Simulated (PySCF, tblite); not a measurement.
# C7H8BN: geometry, infrared bands and NMR shifts

What infrared bands and NMR shifts should C7H8BN (`[H]/N=C\B1C=CC=CC=C1`) show?

The runs use tblite 0.8.0 and PySCF 2.14.0, with density-fitted response routines of our own; the level of theory stands in each step. All values are computed, except where a source is named. Atoms count from 0, in the outputs and in this text.

### Step 1. The molecule as given

17 atoms, charge 0, multiplicity 1; geometry from: force field or distance geometry start.

Bonds of the start (Å): N0–C1 1.28, C1–B2 1.54, B2–C3 1.57, C3–C4 1.32, C4–C5 1.48, C5–C6 1.32, C6–C7 1.48, C7–C8 1.34, C8–B2 1.58, N0–H9 1.04, C1–H10 1.10, C3–H11 1.07, C4–H12 1.09, C5–H13 1.09, C6–H14 1.10, C7–H15 1.09, C8–H16 1.09.

### Step 2. Geometry optimisation with GFN2-xTB

The job: settings as JSON, then the geometry in Å.

```
{"job": {"kind": "relax", "xc": "GFN2-xTB", "basis": "xTB"}, "charge": 0, "multiplicity": 1}
N      3.482400     0.043500    -0.141000
C      2.419700    -0.537200     0.277500
B      0.993000    -0.221900    -0.218500
C      0.475500     1.263800    -0.160200
C     -0.758900     1.683900     0.071200
C     -2.001900     0.914400     0.294500
C     -2.223800    -0.386200     0.206300
C     -1.303900    -1.489200    -0.144700
C      0.023900    -1.464300    -0.334500
H      3.404400     0.788800    -0.865100
H      2.559500    -1.310900     1.047800
H      1.262800     1.975900    -0.302000
H     -0.919100     2.766000     0.086600
H     -2.863600     1.516500     0.586200
H     -3.260000    -0.663500     0.446500
H     -1.785500    -2.456800    -0.265200
H      0.488300    -2.411000    -0.595600
```

Launch:

```sh
$ OMP_NUM_THREADS=1 python probes_run.py task.json out
```

One launch serves the whole session: the jobs run in the order shown.

Log:

```text
step      E/eV     max force
  0    -628.15646    2.694
  1    -628.40644    1.173
  2    -628.48515    0.699
  3    -628.54533    0.530
  4    -628.56651    0.542
  5    -628.57386    0.193
  6    -628.57781    0.175
  7    -628.58170    0.236
  8    -628.58476    0.176
  9    -628.58693    0.107
 10    -628.58882    0.104
 11    -628.59091    0.147
 12    -628.59332    0.166
 13    -628.59599    0.147
 14    -628.59892    0.161
 15    -628.60226    0.170
 16    -628.60591    0.164
 17    -628.60901    0.137
 18    -628.61090    0.083
 19    -628.61188    0.069
 20    -628.61266    0.069
 21    -628.61364    0.077
 22    -628.61488    0.082
 23    -628.61623    0.096
 24    -628.61754    0.073
 25    -628.61874    0.089
 26    -628.61982    0.081
 27    -628.62081    0.064
 28    -628.62182    0.077
 29    -628.62301    0.089
 30    -628.62442    0.093
 31    -628.62583    0.082
 32    -628.62695    0.071
 33    -628.62780    0.063
 34    -628.62873    0.082
 35    -628.63004    0.098
 36    -628.63166    0.098
 37    -628.63319    0.089
 38    -628.63441    0.100
 39    -628.63559    0.104
 40    -628.63729    0.097
 41    -628.64112    0.123
 42    -628.64442    0.122
 43    -628.64707    0.125
 44    -628.64897    0.108
 45    -628.65050    0.112
 46    -628.65178    0.098
 47    -628.65279    0.089
 48    -628.65385    0.098
 49    -628.65453    0.066
 50    -628.65510    0.037
 51    -628.65527    0.035
 52    -628.65550    0.032
 53    -628.65566    0.036
 54    -628.65595    0.044
 55    -628.65624    0.054
 56    -628.65652    0.055
 57    -628.65674    0.046
 58    -628.65695    0.033
 59    -628.65715    0.032
 60    -628.65734    0.044
 61    -628.65749    0.034
 62    -628.65761    0.023
 63    -628.65771    0.021
 64    -628.65780    0.028
 65    -628.65788    0.031
 66    -628.65796    0.022
 67    -628.65804    0.019
 68    -628.65812    0.023
 69    -628.65819    0.025
 70    -628.65825    0.022
 71    -628.65829    0.012
 72    -628.65832    0.009
```

Relaxation path: (not every step is listed)

```csv
step,energy from step 0 (eV),largest force (eV/Å)
0,0.0000,2.6941
1,-0.2500,1.1731
2,-0.3287,0.6994
3,-0.3889,0.5297
4,-0.4100,0.5425
5,-0.4174,0.1931
6,-0.4213,0.1754
7,-0.4252,0.2363
8,-0.4283,0.1760
13,-0.4395,0.1466
18,-0.4544,0.0830
23,-0.4598,0.0955
28,-0.4654,0.0773
33,-0.4713,0.0634
38,-0.4779,0.0998
43,-0.4906,0.1248
48,-0.4974,0.0981
53,-0.4992,0.0357
58,-0.5005,0.0328
63,-0.5012,0.0208
67,-0.5016,0.0189
68,-0.5017,0.0225
69,-0.5017,0.0249
70,-0.5018,0.0220
71,-0.5018,0.0121
72,-0.5019,0.0088
```

Distances of close pairs at the start and the end, largest changes first:

```csv
bond,before (Å),after (Å),change (Å)
C4–C5,1.479,1.413,-0.066
C6–C7,1.479,1.413,-0.065
B2–C8,1.580,1.525,-0.055
B2–C3,1.574,1.525,-0.050
C5–C6,1.322,1.366,+0.044
C3–C4,1.324,1.363,+0.039
C1–B2,1.543,1.578,+0.035
C7–C8,1.342,1.363,+0.022
```

The next job starts from the end point, and lists it.

### Step 3. Harmonic vibrations with GFN2-xTB

The job: settings as JSON, then the geometry in Å.

```
{"job": {"kind": "ir", "xc": "GFN2-xTB", "basis": "xTB"}, "charge": 0, "multiplicity": 1}
N      3.414457     0.042609    -0.583540
C      2.523368    -0.533838     0.108954
B      0.969176    -0.258530     0.110268
C      0.502416     1.190685     0.191612
C     -0.771040     1.676822     0.203757
C     -1.988317     0.963958     0.120057
C     -2.226169    -0.375707    -0.004684
C     -1.329542    -1.465971    -0.077157
C      0.032376    -1.454389    -0.019679
H      3.049907     0.781528    -1.189628
H      2.921300    -1.330039     0.744524
H      1.273439     1.954798     0.261985
H     -0.900612     2.752991     0.280682
H     -2.873486     1.590434     0.154656
H     -3.272971    -0.656583    -0.052980
H     -1.822806    -2.429195    -0.176739
H      0.491507    -2.437543    -0.081997
```

Log:

```text
mode    cm-1     km/mol
  1      50.7      0.23
  2      60.8      0.65
  3     151.5      2.57
  4     187.4      0.28
  5     209.5      4.81
  6     302.2      0.20
  7     387.6      5.95
  8     395.2      0.53
  9     519.4      0.66
 10     526.4      0.06
 11     611.7     18.20
 12     663.3     26.59
 13     726.4     43.36
 14     769.3      0.15
 15     809.6      0.12
 16     834.0      1.41
 17     879.7      3.88
 18     947.8      0.00
 19     955.8      0.75
 20     962.0      0.07
 21     983.2      0.21
 22    1062.3     17.47
 23    1070.5     33.72
 24    1104.0     30.97
 25    1173.0     57.18
 26    1233.9     18.61
 27    1251.8      0.67
 28    1288.0      1.30
 29    1312.3      6.24
 30    1375.8     10.89
 31    1381.4     41.13
 32    1409.0     17.07
 33    1461.6      0.74
 34    1466.5     70.04
 35    1581.1      4.29
 36    1603.9      9.65
 37    1687.2     71.67
 38    2921.7     90.50
 39    2996.3     14.97
 40    3000.6     16.94
 41    3012.3     71.59
 42    3016.9     54.14
 43    3030.1     51.10
 44    3045.0     58.28
 45    3262.0     41.97
```

Which atoms move in the most intense modes:

```csv
cm⁻¹,km/mol,atoms
1173,57.2,"H9 44 %, H10 37 %"
1466,70.0,"C4 21 %, C7 20 %, C5 19 %, C6 18 %"
1687,71.7,"C1 57 %, N0 41 %"
2922,90.5,H10 93 %
3012,71.6,"H12 55 %, H11 28 %"
3017,54.1,"H16 58 %, H15 26 %"
3030,51.1,"H13 44 %, H14 38 %"
3045,58.3,"H14 46 %, H13 41 %"
```

### Step 4. Nuclear shieldings: PBE0/pcSseg-1

Same as in step 3 but for these lines:

```diff
@@ -1,2 +1,2 @@
-{"job": {"kind": "ir", "xc": "GFN2-xTB", "basis": "xTB"}, "charge": 0, "multiplicity": 1}
+{"job": {"kind": "nmr", "xc": "PBE0", "basis": "pcSseg-1"}, "charge": 0, "multiplicity": 1}
 N      3.414457     0.042609    -0.583540
```

Level: GIAO PBE0/pcSseg-1 NMR shielding, non-relativistic, gas phase.

Log:

```text
coarse grid: 14712 points
cycle   1  E = -350.5364269500  dE =  1.341e+00  |g| = 4.335e-01  |ddm| = 3.971e+00
cycle   2  E = -350.5079668540  dE =  2.846e-02  |g| = 5.620e-01  |ddm| = 1.140e+00
cycle   3  E = -350.5884829991  dE = -8.052e-02  |g| = 1.195e-01  |ddm| = 6.432e-01
cycle   4  E = -350.5920305616  dE = -3.548e-03  |g| = 3.568e-02  |ddm| = 1.277e-01
cycle   5  E = -350.5923688886  dE = -3.383e-04  |g| = 6.321e-03  |ddm| = 4.120e-02
cycle   6  E = -350.5923746435  dE = -5.755e-06  |g| = 4.499e-03  |ddm| = 9.821e-03
cycle   7  E = -350.5923801642  dE = -5.521e-06  |g| = 8.505e-04  |ddm| = 4.399e-03
final grid: 143632 points
cycle   8  E = -350.6411293144  dE = -3.880e-05  |g| = 8.010e-03  |ddm| = 4.048e-02
cycle   9  E = -350.6411289090  dE =  4.054e-07  |g| = 8.303e-03  |ddm| = 1.569e-02
cycle  10  E = -350.6411462135  dE = -1.730e-05  |g| = 1.065e-03  |ddm| = 7.855e-03
cycle  11  E = -350.6411464587  dE = -2.452e-07  |g| = 4.011e-04  |ddm| = 1.037e-03
cycle  12  E = -350.6411464936  dE = -3.492e-08  |g| = 8.861e-05  |ddm| = 3.334e-04
cycle  13  E = -350.6411464952  dE = -1.568e-09  |g| = 4.016e-05  |ddm| = 1.161e-04
cycle  14  E = -350.6411464955  dE = -3.598e-10  |g| = 1.506e-05  |ddm| = 4.896e-05
converged SCF energy = -350.6411464955

GIAO shielding tensors (ppm)
atom      isotropic    diamagn.    paramagn.     s11        s22        s33       span
  0 N     -166.537     322.264    -488.801   -615.832   -126.153    242.375    858.208
  1 C      -18.057     258.157    -276.214   -159.774    -19.292    124.895    284.669
  2 B       62.043     192.157    -130.114     13.549     44.412    128.166    114.617
  3 C       25.670     259.759    -234.088   -112.987     15.915    174.084    287.071
  4 C       28.707     254.834    -226.127    -95.176     20.644    160.654    255.830
  5 C       42.809     255.911    -213.102    -70.370     38.473    160.324    230.694
  6 C       42.816     255.829    -213.013    -69.575     37.899    160.125    229.700
  7 C       29.449     254.481    -225.032    -93.950     21.012    161.286    255.236
  8 C       26.876     259.975    -233.099   -111.403     13.573    178.459    289.861
  9 H       18.879      36.085     -17.206      4.229     24.882     27.528     23.298
 10 H       21.608      28.922      -7.314     16.547     22.554     25.722      9.175
 11 H       23.374      32.672      -9.298     19.381     21.791     28.951      9.571
 12 H       23.188      30.207      -7.019     19.371     22.369     27.824      8.454
 13 H       23.896      29.207      -5.311     19.919     23.650     28.118      8.200
 14 H       23.900      29.053      -5.153     19.906     23.676     28.117      8.211
 15 H       23.185      29.788      -6.603     19.355     22.493     27.707      8.352
 16 H       23.276      31.865      -8.589     19.748     21.669     28.412      8.664
```

It took 39 s on 1 thread of Arm Neoverse V2, shared host; peak memory 0.86 GiB.

Shifts follow as δ = σ(reference) − σ, with reference shieldings (ppm) from runs at the same level and on the same kind of geometry: ¹H TMS 31.72, ¹³C TMS 186.9, ¹⁵N NH3 267.7, ¹¹B BF3·OEt2 100.1. The references are single molecules in the gas phase, so shifts against H2O, NH3, PH3, H3PO4 or CFCl3 are not on the usual liquid scales and can be off by tens of ppm. Atoms listed in one row are averaged.

```csv
atoms,environment,σ (ppm),δ (ppm),δ scaled to CDCl3
C1,C=N carbon,-18.1,205.0,198.1
"C3, C8",alkene CH,26.3,160.7,154.9
"C4, C7",alkene CH,29.1,157.8,152.1
"C5, C6",alkene CH,42.8,144.1,138.7
H9,hydrogen on an imine nitrogen,18.88,12.84,–
H10,hydrogen on a C=N carbon,21.61,10.11,9.64
"H12, H15",hydrogen on an alkene CH,23.19,8.53,8.15
"H11, H16",hydrogen on an alkene CH,23.33,8.39,8.02
"H13, H14",hydrogen on an alkene CH,23.90,7.82,7.48
N0,imine nitrogen,-166.5,434.3,–
B2,"boron bonded to 3 C, in a 7-membered ring",62.0,38.0,–
```

The scaled column applies a straight-line fit of computed shieldings to shifts measured in CDCl3 (root-mean-square error 0.16 ppm for H, 1.9 ppm for C).

The run also stored atomic charges by several schemes (e):

```csv
atoms,Mulliken,IAO,Hirshfeld,ESP fit
N0,-0.34,-0.41,-0.23,-0.73
C1,-0.17,-0.07,-0.03,0.29
B2,0.59,0.10,0.10,0.22
"C3, C8",-0.30,-0.22,-0.09,-0.32
"C4, C7",-0.08,-0.10,-0.02,0.02
"C5, C6",-0.12,-0.13,-0.02,-0.13
```

Mayer bond orders: N0–C1 1.99, C1–B2 0.92, B2–C3 1.06, C3–C4 1.65, C4–C5 1.31, C5–C6 1.60, C6–C7 1.31, C7–C8 1.65, C8–B2 1.05.

Ring of atoms B2, C3, C4, C5, C6, C7, C8: NICS(0) -3.5, NICS(1) -7.1, NICS(1)zz -18.9 ppm (means of both faces).

The fields below are evaluated on a grid from the run's orbitals.

Frontier orbitals at PBE0/pcSseg-1, with the share of their density that lies nearest to each atom:

```csv
orbital,energy (eV),lies on
HOMO,-6.60,N0 55 %; B2 10 %; C1 10 %
LUMO,-2.27,"C3, C8 about 20 % each; C5, C6 about 15 % each"
```

ELF in a plane through or near 14 of the atoms.

Ten even steps from ' ' (0.00) to '@' (1.00):
```
                                                        
                                                        
                                                        
                      ++##--    ::%%@@++                
                    ##@@@@%%..  %%@@@@@@::              
                    ##@@@@@@--..%%@@@@%%..              
            ..::    ..%%@@##++**--####::  ::::          
            ::**==::..==**##::%%::--##--##@@@@**        
      ::::..--==--%%**++@@@@++==++%%--::@@@@@@%%        
    --##%%####==::@@##**::==::  ..++==::**%%##::        
    ++%%@@%%**%%++##++..++##::  ..**@@%%--              
    --##%%%%**++::  ::%%%%++++==****##::%%##::          
      ::----::..    ++##....@@----@@++%%@@@@@@--        
                  **@@@@@@++**----++::++@@@@@@..        
                  %%@@@@##  --@@@@@@--  ::++..          
                  ..**++..  ==@@@@@@**                  
                            ::@@@@@@==                  
                                ..                      
                                                        
                                                        
```
The map spans 12.1 Å across and 10.6 Å up, centred on the molecule. Atoms in the plane (x, y in Å): C1 (-2.5, 0.4), B2 (-1.0, 0.2), C3 (-0.4, -1.2), C4 (0.9, -1.6), C5 (2.0, -0.8), C6 (2.2, 0.5), C7 (1.2, 1.5), C8 (-0.1, 1.5), H11 (-1.1, -2.0), H12 (1.1, -2.7), H13 (3.0, -1.4), H14 (3.2, 0.9), H15 (1.7, 2.5), H16 (-0.6, 2.4).

log10 of the density (e/Å³) in the same plane.

Ten even steps from ' ' (-4.0) to '@' (1.7):
```
                                                        
                                                        
                    ..............::::....              
                  ..::------------====--::              
              ....::--==++++====++++++==--..            
        ....::::::--==**##**++++**##**++==::....        
      ..::----======++**############**++====--::..      
    ..::--==++++++++++**##@@####@@####****++==--::      
  ..::--==++**####******####******########**++==::..    
  ::--==++**####%%####@@##**++++++**####**++==--::      
  ::--++**######******####**++++++**####**++==::..      
  ..--==++******++++++**####******##@@##**++==--..      
    ::--====++======****##################**==--..      
      ::::--------++**##******####****++**++==::..      
          ....::--==++++++++++**##**++====--::..        
              ..::----==----==++**++==--::....          
                ....::::::::--======--::..              
                          ..::::::::::..                
                                                        
                                                        
```
The map spans 12.1 Å across and 10.6 Å up, centred on the molecule. Atoms in the plane (x, y in Å): C1 (-2.5, 0.4), B2 (-1.0, 0.2), C3 (-0.4, -1.2), C4 (0.9, -1.6), C5 (2.0, -0.8), C6 (2.2, 0.5), C7 (1.2, 1.5), C8 (-0.1, 1.5), H11 (-1.1, -2.0), H12 (1.1, -2.7), H13 (3.0, -1.4), H14 (3.2, 0.9), H15 (1.7, 2.5), H16 (-0.6, 2.4).

On the surface of density 0.002 e/bohr³ the electrostatic potential runs from -2.14 V near N0 to 1.17 V near H14.

### Step 5. Outcome

| quantity | value |
| --- | --- |
| strongest single infrared mode (GFN2-xTB) | 2922 cm⁻¹, 90 km/mol |
| zero-point energy (GFN2-xTB) | 82.5 kcal/mol |
| ¹³C shifts against TMS (PBE0/pcSseg-1, means over atoms taken as alike) | 205.0, 160.7, 157.8, 144.1 ppm |
| ¹H shifts against TMS (PBE0/pcSseg-1, means over atoms taken as alike) | 12.84, 10.11, 8.53, 8.39, 7.82 ppm |
| ¹⁵N shifts against NH3 (PBE0/pcSseg-1) | 434.3 ppm |
| ¹¹B shifts against BF3·OEt2 (PBE0/pcSseg-1) | 38.0 ppm |
| surface potential, least and greatest | -2.14 V and 1.17 V |

In words: Relaxing lowered the energy by 0.502 eV in 72 steps; the close pair that moved most is C4–C5, from 1.479 to 1.413 Å. All 45 modes are real, so the xTB geometry is a minimum. The strongest single mode, at 2922 cm⁻¹, moves mainly H10. GFN2-xTB is a fitted tight-binding method: band positions and strengths are rough. Its intensities can rank the bands wrongly. At PBE0/pcSseg-1: Shielding is most anisotropic at N0 (span 858 ppm, paramagnetic term -489 ppm). NICS(1)zz of -19 ppm above the planar ring from B2 marks a diatropic (aromatic) ring current. At PBE0/pcSseg-1, counted by nearest atom on the grid, the HOMO lies on N0 55 %; B2 10 %, the LUMO on C3, C8 about 20 % each; C5, C6 about 15 % each.
